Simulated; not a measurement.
# Na started on a Ti site in perovskite SrTiO3, 40 atoms, charge −3, part 2 of 2

PAW. The steps go on from the part before.

### 3 Run again with functional LDA, k points 1×1×2

The input, in.yaml:

```yaml
crystal:
  lattice:
    - [7.782821, 0.000000, 0.000000]
    - [0.000000, 7.782821, 0.000000]
    - [0.000000, 0.000000, 7.782821]
  atoms:
    - { symbol: Sr, position: [0.996379, 0.997067, 0.003663] }
    - { symbol: Sr, position: [0.998643, 0.993027, 0.509835] }
    - { symbol: Sr, position: [0.985988, 0.493087, 0.997278] }
    - { symbol: Sr, position: [0.009181, 0.500011, 0.496129] }
    - { symbol: Sr, position: [0.497712, 0.997913, 0.994847] }
    - { symbol: Sr, position: [0.500629, 0.991460, 0.512688] }
    - { symbol: Sr, position: [0.508358, 0.512546, 0.994559] }
    - { symbol: Sr, position: [0.491820, 0.510521, 0.506168] }
    - { symbol: Na, position: [0.254584, 0.246530, 0.259956] }
    - { symbol: Ti, position: [0.256083, 0.246262, 0.766811] }
    - { symbol: Ti, position: [0.246950, 0.770677, 0.248560] }
    - { symbol: Ti, position: [0.245224, 0.752713, 0.746722] }
    - { symbol: Ti, position: [0.766290, 0.233834, 0.252200] }
    - { symbol: Ti, position: [0.755855, 0.250377, 0.756111] }
    - { symbol: Ti, position: [0.746640, 0.744789, 0.257981] }
    - { symbol: Ti, position: [0.762160, 0.757135, 0.747676] }
    - { symbol: O, position: [0.246665, 0.236357, 0.003118] }
    - { symbol: O, position: [0.257993, 0.245087, 0.512195] }
    - { symbol: O, position: [0.258229, 0.742328, 0.003723] }
    - { symbol: O, position: [0.253875, 0.760636, 0.512845] }
    - { symbol: O, position: [0.746440, 0.245005, 0.013115] }
    - { symbol: O, position: [0.744813, 0.245660, 0.509937] }
    - { symbol: O, position: [0.752536, 0.741983, 0.992926] }
    - { symbol: O, position: [0.727991, 0.753909, 0.504298] }
    - { symbol: O, position: [0.003877, 0.236230, 0.259390] }
    - { symbol: O, position: [0.990636, 0.259151, 0.761831] }
    - { symbol: O, position: [0.987436, 0.758292, 0.246740] }
    - { symbol: O, position: [0.004609, 0.756701, 0.751012] }
    - { symbol: O, position: [0.495439, 0.252217, 0.253217] }
    - { symbol: O, position: [0.502345, 0.251949, 0.727992] }
    - { symbol: O, position: [0.484288, 0.760797, 0.247342] }
    - { symbol: O, position: [0.507758, 0.743626, 0.743002] }
    - { symbol: O, position: [0.246702, 0.009673, 0.244135] }
    - { symbol: O, position: [0.258458, 0.004127, 0.759024] }
    - { symbol: O, position: [0.244238, 0.484594, 0.246892] }
    - { symbol: O, position: [0.256100, 0.472484, 0.746333] }
    - { symbol: O, position: [0.746254, 0.003384, 0.242335] }
    - { symbol: O, position: [0.734464, 0.997198, 0.744060] }
    - { symbol: O, position: [0.740992, 0.500499, 0.251865] }
    - { symbol: O, position: [0.765400, 0.484557, 0.743165] }
kpoints:
  mp_grid: { grid: [1, 1, 2] }
hamiltonian:
  xc: lda
total_charge: -3
scf:
  occupations: { method: fermi_dirac, width: 0.01 }
  max_iter: 60
output:
  forces: true
  eigenvalues: true
  stress: true
```

The run is started by

```sh
dft run in.yaml --threads 8 --pin off --max-ram 13300MiB --runs-dir r --events-out ev --progress --plain
```

The log of the run:

```text
Pseudopotentials: kind: paw
Functional definition: SPW92
  exchange = slater_x
  correlation = pw_c
Crystal: 40 atoms, lattice volume = 471.423 Å³
Basis set: ecut = 420 eV, 9171 PW (Γ)
Bands: 200, of which v1, the nominal top of the filled ones, is band 160 counted from 1 (159 counted from 0)
Symmetry: 1 space group operations
Space group: P1 (ITA 1), of the structure as read, at distance tolerance 7.8e-5 Å
k-points: 2
Non-local potential: Sr, projectors of the file, l = 0: 3, l = 1: 2, l = 2: 2
Non-local potential: Na, projectors of the file, l = 0: 3, l = 1: 2, l = 2: 1
Non-local potential: Ti, projectors of the file, l = 0: 3, l = 1: 2, l = 2: 3, l = 3: 1
Non-local potential: O, projectors of the file, l = 0: 2, l = 1: 2, l = 2: 1
PAW form: soft (Blöchl's): semilocal exchange-correlation on the pseudo side does not see the compensation charge
PAW frozen core: Sr, regenerated for the run's functional, and the local potential with it (the file was generated under x = pbe(κ = 0.804, μ = 0.2195149727645171), c = pbe(β = 0.06672455060314922))
PAW frozen core: Na, regenerated for the run's functional, and the local potential with it (the file was generated under x = pbe(κ = 0.804, μ = 0.2195149727645171), c = pbe(β = 0.06672455060314922))
PAW frozen core: Ti, regenerated for the run's functional, and the local potential with it (the file was generated under x = pbe(κ = 0.804, μ = 0.2195149727645171), c = pbe(β = 0.06672455060314922))
PAW frozen core: O, regenerated for the run's functional, and the local potential with it (the file was generated under x = pbe(κ = 0.804, μ = 0.2195149727645171), c = pbe(β = 0.06672455060314922))
PAW one-centre angular grid: Sr, 110 points (default); XC on 64 Gauss nodes
PAW one-centre angular grid: Na, 110 points (default); XC on 64 Gauss nodes
PAW one-centre angular grid: Ti, 590 points (default); XC on 64 Gauss nodes
PAW one-centre angular grid: O, 110 points (default); XC on 64 Gauss nodes
Initial density: superposition of atomic densities (neutral atoms scaled as one to the charged cell's electrons: chi_scale 0, normalization atom), corrected by the library's trained network
Initial wavefunctions: pseudopotential atomic-orbital guess
Functional: x = slater, c = lda
SCF iter   1: F=—  HF=-59523.807599 eV  |F-HF|=—  |Δ(HF+E_count)|=         —  Δρ=3.24e-2  dr2=6.73e0  ethr=1.77e-3  ⟨swp⟩=6.5  Hψ=1776  notcnv=0  defer=22
preconditioner: auto → Resta (q_TF=auto, 2.558 Å⁻¹)  ε∞=5.5  [insulator: Δε(μ)=0.866 eV  Ē_g=12.589 eV  σ=0.010 eV  W_gap=1.00  n_scr=146 (ndim 8)  ℏωp=26.8 eV  f_vac=0.000  D(μ)=0.00/eV (n_scr^D=0)  ε∞_Penn≈5.5]
SCF iter   2: F=—  HF=-59522.339556 eV  |F-HF|=—  |Δ(HF+E_count)|=    1.47e0  Δρ=1.18e-2  dr2=1.40e0  ethr=1.77e-3  ⟨swp⟩=2.0  Hψ=711  notcnv=0  defer=68
SCF iter   3: F=—  HF=-59522.277580 eV  |F-HF|=—  |Δ(HF+E_count)|=   6.20e-2  Δρ=4.44e-2  dr2=1.76e1  ethr=4.38e-4  ⟨swp⟩=3.0  Hψ=473  notcnv=0  defer=68  recentre
SCF iter   4: F=—  HF=-59522.080903 eV  |F-HF|=—  |Δ(HF+E_count)|=   1.97e-1  Δρ=8.38e-3  dr2=4.38e-1  ethr=4.38e-4  ⟨swp⟩=2.5  Hψ=416  notcnv=0  defer=63
SCF iter   5: F=—  HF=-59522.103888 eV  |F-HF|=—  |Δ(HF+E_count)|=   2.30e-2  Δρ=2.33e-2  dr2=3.97e0  ethr=1.37e-4  ⟨swp⟩=2.5  Hψ=651  notcnv=0  defer=63  recentre
SCF iter   6: F=—  HF=-59522.051424 eV  |F-HF|=—  |Δ(HF+E_count)|=   5.25e-2  Δρ=3.71e-3  dr2=1.14e-1  ethr=1.37e-4  ⟨swp⟩=2.0  Hψ=356  notcnv=0  defer=63
SCF iter   7: F=—  HF=-59522.047616 eV  |F-HF|=—  |Δ(HF+E_count)|=   3.81e-3  Δρ=3.81e-3  dr2=1.10e-1  ethr=3.57e-5  ⟨swp⟩=2.0  Hψ=373  notcnv=0  defer=35
automatic band count: iteration 7 solves 186 bands in place of 200: the levels show a gap, and the empty bands left out lie too high to hold charge; the band table lists the bands solved (type scf.n_extra_bands for more)
SCF iter   8: F=—  HF=-59522.045938 eV  |F-HF|=—  |Δ(HF+E_count)|=   1.68e-3  Δρ=2.44e-3  dr2=4.68e-2  ethr=3.44e-5  ⟨swp⟩=4.0  Hψ=773  notcnv=0  defer=63
automatic band count: iteration 8 solves 200 bands in place of 186: the levels no longer show a gap clear of their residuals, so the SCF keeps every band
SCF iter   9: F=—  HF=-59522.045066 eV  |F-HF|=—  |Δ(HF+E_count)|=   8.72e-4  Δρ=1.44e-3  dr2=1.76e-2  ethr=1.46e-5  ⟨swp⟩=1.0  Hψ=460  notcnv=0  defer=63
SCF iter  10: F=—  HF=-59522.044807 eV  |F-HF|=—  |Δ(HF+E_count)|=   2.59e-4  Δρ=4.75e-4  dr2=1.53e-3  ethr=5.49e-6  ⟨swp⟩=1.0  Hψ=337  notcnv=0  defer=63
SCF iter  11: F=—  HF=-59522.044788 eV  |F-HF|=—  |Δ(HF+E_count)|=   1.88e-5  Δρ=1.01e-4  dr2=5.88e-5  ethr=4.78e-7  ⟨swp⟩=1.0  Hψ=337  notcnv=0  defer=63
SCF iter  12: F=—  HF=-59522.045747 eV  |F-HF|=—  |Δ(HF+E_count)|=   9.59e-4  Δρ=3.51e-5  dr2=6.90e-6  ethr=1.84e-8  ⟨swp⟩=2.0  Hψ=376  notcnv=0  defer=63
SCF iter  13: F=—  HF=-59522.045746 eV  |F-HF|=—  |Δ(HF+E_count)|=   7.14e-7  Δρ=8.21e-6  dr2=2.83e-7  ethr=2.15e-9  ⟨swp⟩=2.0  Hψ=482  notcnv=0  defer=63
SCF iter  14: F=-59522.045746 eV  HF=-59522.045746 eV  |F-HF|=7.20e-9  |Δ(HF+E_count)|=   4.66e-8  Δρ=1.76e-6  dr2=1.25e-8  ethr=3.13e-11  ⟨swp⟩=16.0  Hψ=2518  notcnv=0
SCF 1 converged in 14 iterations: F = -59522.045746 eV  dr2 = 1.25e-8
SCF converged after 14 iterations
Free energy (F): -59522.045746 eV
Harris-Foulkes:  -59522.045746 eV  (|F-HF|=7.20e-9)
Internal energy: -59522.035301 eV  (E = F + TS)
E sigma→0 (E₀):  -59522.040524 eV
Entropy (-TS):   -0.010446 eV (-0.261 meV/atom)
Fermi energy:    10.887489 eV
--- Per-component energies (eV) ---
  E_band       = -1635.435568
  E_kinetic    = 8272.072493
  E_local      = -19509.816864  (includes V_loc(G=0)·N_el)
  E_nonlocal   = 3024.364405
  E_hartree    = 6771.293840
  E_xc         = -3888.465662
  E_vxc        = -4512.871951  (∫ρ·V_xc dr)
  E_paw        = -31535.281527  (= ΣΔE_a)
  E_vpaw       = -2451.828469  (= ΣTr[D̂ρ^β])
  E_aug_tail   = 0.060893  (compensation charges beyond the density's cutoff)
  E_ewald      = -22663.364621
  E_core_change = 7.101741  (= ΣΔE_core)
  E_smearing   = -0.010446  (= −TS)
  E_closure    = -0.000000  (closes the sum)
  E_deformation_potential = -61.452672  (in the stress; not in F)
  Σ components = -59522.045746   (vs F -59522.045746, Δ=0.00e0)
--- Forces (eV/Å), atoms counted from 1 ---
  atom   1  Sr     0.89549390     0.89945561     0.88082370
  atom   2  Sr     0.87386888     1.73507667    -0.99741898
  atom   3  Sr     1.38334697    -0.57892692     1.03187596
  atom   4  Sr     0.83256230    -1.64236506    -0.74775165
  atom   5  Sr    -0.51815441     0.94290146     1.11779429
  atom   6  Sr    -0.70726435     1.94119868    -0.87860541
  atom   7  Sr    -1.11419186    -1.12286444     1.14334826
  atom   8  Sr    -0.50397579    -2.00819243    -0.97948310
  atom   9  Na    -0.32786521     0.35196641     0.05412421
  atom  10  Ti     0.35643693     0.01754130    -0.86102839
  atom  11  Ti     0.64571186    -0.75097119    -0.43719317
  atom  12  Ti     1.98633501     0.63998407     1.74669967
  atom  13  Ti    -1.72397695     1.34439984     1.77171132
  atom  14  Ti    -1.02490520     0.32423533    -0.77509829
  atom  15  Ti    -0.08159401    -0.73362353    -0.25135267
  atom  16  Ti    -2.17030931    -0.16431766     0.97565184
  atom  17  O     -0.13289952    -0.25980017    -2.91573729
  atom  18  O     -1.26537507    -0.87057492     2.87339312
  atom  19  O     -0.64146258     0.28275143    -1.29742113
  atom  20  O     -0.66087118    -0.34316483    -1.09039201
  atom  21  O      0.25301025     0.10243765    -2.10845427
  atom  22  O      1.07787340    -0.52172902    -0.75122872
  atom  23  O     -0.02191306     0.15844444     0.11685914
  atom  24  O      1.34552878    -0.16760382    -0.91855693
  atom  25  O     -4.20673526     0.31825665     0.01371843
  atom  26  O      0.56143204    -1.12709683    -0.07834417
  atom  27  O     -0.17124782     0.05916835     0.51359830
  atom  28  O     -0.24361840    -0.43734746    -0.24608306
  atom  29  O      5.35570444    -0.04314527    -0.07931821
  atom  30  O      0.82478994    -0.05738986     1.64565002
  atom  31  O      2.12200746    -0.14575365     0.08457251
  atom  32  O     -0.86041957    -0.54038720     0.69619815
  atom  33  O     -0.83403400    -6.54187686    -0.01652219
  atom  34  O     -0.25096096    -3.79952439    -0.13277187
  atom  35  O     -0.88331015     6.55175793     0.38180896
  atom  36  O     -0.40303323     5.52374334     0.13119390
  atom  37  O     -0.32378683    -2.68257042    -0.05593523
  atom  38  O      0.79480348    -1.35165700     0.37335365
  atom  39  O      0.29215661     1.78801784    -0.18176824
  atom  40  O     -0.52910973     2.90952828     0.24816349
  max |Σ_I F_I| component: 7.39e-5 eV/Å
--- Stress (GPa, compression-positive) ---
       -5.073051       0.234477       0.213628
        0.234477      -3.936970       0.118551
        0.213628       0.118551      -7.333925
  P = ⅓ Tr σ = -5.4480 GPa (-54.480 kbar)
--- Band table (eV) ---
  k-point 0: bands = ["-47.0440", "-46.9166", "-46.8125", "-46.2118", "-45.9438", "-45.5922", "-45.2379", "-35.3386", "-23.8152", "-23.7461", "-23.7116", "-23.6839", "-23.6275", "-23.5977", "-23.5533", "-23.5219", "-23.4875", "-23.4748", "-23.4483", "-23.4342", "-23.4033", "-23.2436", "-23.2165", "-23.0166", "-22.9399", "-22.8822", "-22.8598", "-22.8076", "-22.7233", "-22.6627", "-22.4364", "-22.3816", "-22.3366", "-22.2233", "-22.0499", "-21.9422", "-21.7302", "-8.7605", "-8.5846", "-8.4452", "-8.3837", "-8.3082", "-8.2395", "-7.8719", "-7.7123", "-7.5326", "-7.4732", "-7.4117", "-7.2190", "-7.1314", "-7.1100", "-7.0280", "-6.9378", "-6.9024", "-6.7330", "-6.4376", "-6.4041", "-6.2937", "-6.1968", "-5.8882", "-5.8153", "-5.7972", "-5.7285", "-5.6805", "-5.6430", "-5.5776", "-5.5257", "-5.4743", "-5.4502", "-5.4050", "-5.3271", "-5.2610", "-5.2009", "-5.1748", "-5.1167", "-5.0949", "-4.9812", "-4.9624", "-4.8836", "-4.8402", "-4.7824", "-4.7459", "-4.6006", "-4.4592", "-4.4340", "-3.7880", "-3.6149", "-3.5126", "3.9830", "4.2014", "4.2237", "4.3550", "4.4148", "4.5009", "4.5485", "4.7913", "4.9493", "4.9720", "5.1674", "5.3624", "5.4663", "5.4764", "5.6291", "5.6777", "5.7962", "5.9069", "6.0129", "6.0789", "6.0888", "6.1527", "6.2335", "6.2586", "6.3386", "6.4115", "6.4819", "6.5100", "6.5947", "6.6080", "6.8108", "6.8607", "6.9036", "6.9881", "7.0381", "7.0841", "7.1033", "7.1306", "7.2559", "7.3401", "7.5124", "7.5726", "7.6696", "7.7760", "7.8207", "7.9058", "7.9681", "7.9858", "8.0722", "8.1706", "8.2507", "8.3153", "8.3429", "8.3769", "8.4715", "8.6067", "8.6637", "8.7868", "8.9711", "9.0261", "9.0883", "9.1527", "9.2006", "9.3836", "9.6074", "9.7464", "10.3906", "10.5023", "10.6380", "10.6818", "10.8262", "10.8736", "10.9015", "10.9516", "11.0546", "11.9232", "12.0186", "12.5616", "12.6299", "12.6693", "12.7655", "12.7727", "13.0565", "13.1197", "13.3576", "13.4468", "13.5125", "13.5338", "13.6611", "13.7888", "13.8772", "13.9961", "14.0349", "14.0777", "14.1533", "14.2348", "14.3843", "14.4489", "14.5431", "14.7137", "14.7986", "15.1357", "15.5619", "15.6677", "15.9160", "16.0353", "16.1587", "16.2088", "16.3721", "16.4432", "16.4502", "16.4974"]
  k-point 1: bands = ["-47.0440", "-46.9166", "-46.8125", "-46.2118", "-45.9438", "-45.5922", "-45.2379", "-35.3386", "-23.8124", "-23.7439", "-23.7087", "-23.6825", "-23.6277", "-23.5989", "-23.5551", "-23.5207", "-23.4925", "-23.4799", "-23.4484", "-23.4329", "-23.4011", "-23.2432", "-23.2163", "-23.0168", "-22.9405", "-22.8824", "-22.8592", "-22.8055", "-22.7233", "-22.6646", "-22.4363", "-22.3816", "-22.3398", "-22.2234", "-22.0499", "-21.9422", "-21.7302", "-8.7017", "-8.5805", "-8.3881", "-8.3084", "-8.2269", "-8.1692", "-7.9340", "-7.8676", "-7.7040", "-7.5115", "-7.3990", "-7.2097", "-7.0919", "-7.0078", "-6.9266", "-6.9011", "-6.8418", "-6.7935", "-6.6920", "-6.5534", "-6.3882", "-6.2867", "-5.8849", "-5.7893", "-5.7182", "-5.6683", "-5.6649", "-5.5948", "-5.5548", "-5.4729", "-5.4460", "-5.4033", "-5.3827", "-5.2994", "-5.2072", "-5.1639", "-5.1313", "-5.1022", "-5.0585", "-4.9721", "-4.9287", "-4.8851", "-4.8780", "-4.8267", "-4.7489", "-4.6318", "-4.5807", "-4.4618", "-3.8827", "-3.6530", "-3.5498", "4.0347", "4.4824", "4.5483", "4.5858", "4.6850", "4.8143", "4.9078", "4.9482", "4.9853", "5.1355", "5.1737", "5.2875", "5.3107", "5.3347", "5.3698", "5.5789", "5.7265", "5.7933", "5.8442", "5.8601", "5.9879", "6.0730", "6.0975", "6.1992", "6.2383", "6.2574", "6.3204", "6.3937", "6.7256", "6.8080", "6.8664", "6.9096", "6.9701", "7.0193", "7.0410", "7.1855", "7.2025", "7.3033", "7.3250", "7.3548", "7.4726", "7.5351", "7.5904", "7.6125", "7.6581", "7.7806", "7.8814", "7.9294", "7.9738", "8.0340", "8.1461", "8.2401", "8.2920", "8.3417", "8.3736", "8.4061", "8.6158", "8.7860", "9.0186", "9.0377", "9.1285", "9.1801", "9.2219", "9.3338", "9.7141", "9.7842", "10.1789", "10.2783", "10.3813", "10.4713", "10.6221", "10.8088", "10.9485", "11.6864", "11.8680", "11.8947", "12.0155", "12.1032", "12.3011", "12.6885", "12.7611", "12.9645", "13.1272", "13.1623", "13.1829", "13.2165", "13.4466", "13.5594", "13.6637", "13.6821", "14.0272", "14.0559", "14.1017", "14.1321", "14.2257", "14.3887", "14.5787", "14.5990", "15.0954", "15.3107", "15.3438", "15.3677", "15.4638", "15.8211", "16.0806", "16.2206", "16.3188", "16.5009", "16.6236", "16.6729", "16.7258", "16.7477"]
```

Wall time 3.3 s (8 threads of AMD EPYC 7R43, shared host); peak memory 1.2 GiB.

Change from the base: forces by 0.251 eV/Å rms. Total energies of different functionals, charges or dispersion terms don't compare.

### 4 Run again with starting moment 8 μB

Edit in.yaml of step 3 so:

```diff
@@ -46,10 +46,14 @@
     - { symbol: O, position: [0.765400, 0.484557, 0.743165] }
+  symmetry: { detect: false }
 kpoints:
-  mp_grid: { grid: [1, 1, 2] }
+  mp_grid: { grid: [1, 1, 1], shift: [0.25, 0.25, 0.25] }
 hamiltonian:
-  xc: lda
+  xc: pbesol
 total_charge: -3
+magnetization:
+  spin_polarized: true
+  initial_magnetization: 8
 scf:
   occupations: { method: fermi_dirac, width: 0.01 }
-  max_iter: 60
+  max_iter: 100
 output:
```

The run is started by

```sh
dft run in.yaml --threads 8 --pin off --max-ram 13300MiB --runs-dir r --events-out ev --progress --plain
```

The log of the run, shortened:

```text
Pseudopotentials: kind: paw
Functional definition: PBEsol
[...]
Crystal: 40 atoms, lattice volume = 471.423 Å³
Basis set: ecut = 420 eV, 9171 PW (Γ), exchange–correlation on 108×108×108 points (8 copies of the dense FFT grid, shifted against one another)
Bands: 204, of which v1, the nominal top of the filled ones, is band 160 counted from 1 (159 counted from 0)
Symmetry: 1 space group operations
k-points: 1
[...]
Starting moments: Σ|m| = 8 μB on 40 of 40 sites
[...]
WARN: the starting moments were not kept: the SCF closed with an absolute magnetisation of 1.1e-5 μB, where they sum to 8 μB in size (40 sites). That is at most 0.1 of that sum. Measured as dr2_m measures the in/out step, that magnetisation stands 8.3e-12 eV from none, at or under the [...]
  atom   2  Sr     0.90964751     1.96696033    -1.02642885
  atom   3  Sr     1.49303265    -0.70680436     1.14745390
  atom   4  Sr     0.90339703    -1.82348691    -0.84591044
  atom   5  Sr    -0.51484290     1.13962745     1.22796726
  atom   6  Sr    -0.77977390     2.16642154    -1.02923960
  atom   7  Sr    -1.19267479    -1.34519308     1.26733055
  atom   8  Sr    -0.57079652    -2.23317976    -1.15557841
[...]
--- Stress (GPa, compression-positive) ---
       -1.133149      -0.648472      -0.505235
       -0.648472      -0.116805      -0.676786
       -0.505235      -0.676786      -2.119632
  P = ⅓ Tr σ = -1.1232 GPa (-11.232 kbar)
--- Band table (eV) ---
[...]
```

Run time: 15 s. Hardware: 8 threads of AMD EPYC 7R43, shared host; peak memory 1.4 GiB.

The moments did not stay on the atoms that were seeded.

Against the first run: energy 0.0 meV/atom; forces by 0.000 eV/Å rms; frontier spacing 0.35 eV (base 0.35).

### 5 Changed settings: mixer anderson, smearing width 0.1 eV

Edit in.yaml of step 4 so:

```diff
@@ -52,8 +52,6 @@
 total_charge: -3
-magnetization:
-  spin_polarized: true
-  initial_magnetization: 8
 scf:
-  occupations: { method: fermi_dirac, width: 0.01 }
+  occupations: { method: fermi_dirac, width: 0.1 }
   max_iter: 100
+  mixing: { algorithm: anderson }
 output:
```

The run is started by

```sh
dft run in.yaml --threads 8 --pin off --max-ram 13300MiB --runs-dir r --events-out ev --progress --plain
```

The log of the run, shortened:

```text
Pseudopotentials: kind: paw
Functional definition: PBEsol
[...]
Crystal: 40 atoms, lattice volume = 471.423 Å³
Basis set: ecut = 420 eV, 9171 PW (Γ), exchange–correlation on 108×108×108 points (8 copies of the dense FFT grid, shifted against one another)
Bands: 200, of which v1, the nominal top of the filled ones, is band 160 counted from 1 (159 counted from 0)
Symmetry: 1 space group operations
k-points: 1
[...]
  atom   5  Sr    -0.51475540     1.05124438     1.14912299
  atom   6  Sr    -0.75623174     2.06705468    -0.95583445
  atom   7  Sr    -1.16087244    -1.25917861     1.19002165
  atom   8  Sr    -0.53045181    -2.13602331    -1.07336586
[...]
--- Stress (GPa, compression-positive) ---
       -1.135633      -0.579429      -0.424048
       -0.579429       0.030622      -0.647772
       -0.424048      -0.647772      -2.001912
  P = ⅓ Tr σ = -1.0356 GPa (-10.356 kbar)
--- Band table (eV) ---
[...]
```

It took 4.4 s on 8 threads of AMD EPYC 7R43, shared host; peak memory 0.95 GiB.

Compared with the base run, energy +0.5 meV/atom; forces by 0.062 eV/Å rms.

### 6 Outcome

This closing draws on all 2 parts.

| settings | status | cycles | time | energy from base (meV/atom) | forces from base (eV/Å rms) | filled to empty level on the mesh (eV) |
| --- | --- | --- | --- | --- | --- | --- |
| base | converged | 9 | 8.7 s (8 CPU threads) | 0 | 0 | 0.35 |
| functional LDA, k points 1×1×2 | converged | 14 | 3.3 s (8 CPU threads) | - | 0.251 | - |
| starting moment 8 μB | converged | 13 | 15 s (8 CPU threads) | 0.0 | 0.000 | 0.35 |
| mixer anderson, smearing width 0.1 eV | converged | 14 | 4.4 s (8 CPU threads) | +0.5 | 0.062 | - |

**Reading.** Among these variants the forces move most with functional LDA, k points 1×1×2 (0.251 eV/Å rms) and least with starting moment 8 μB (0.000).
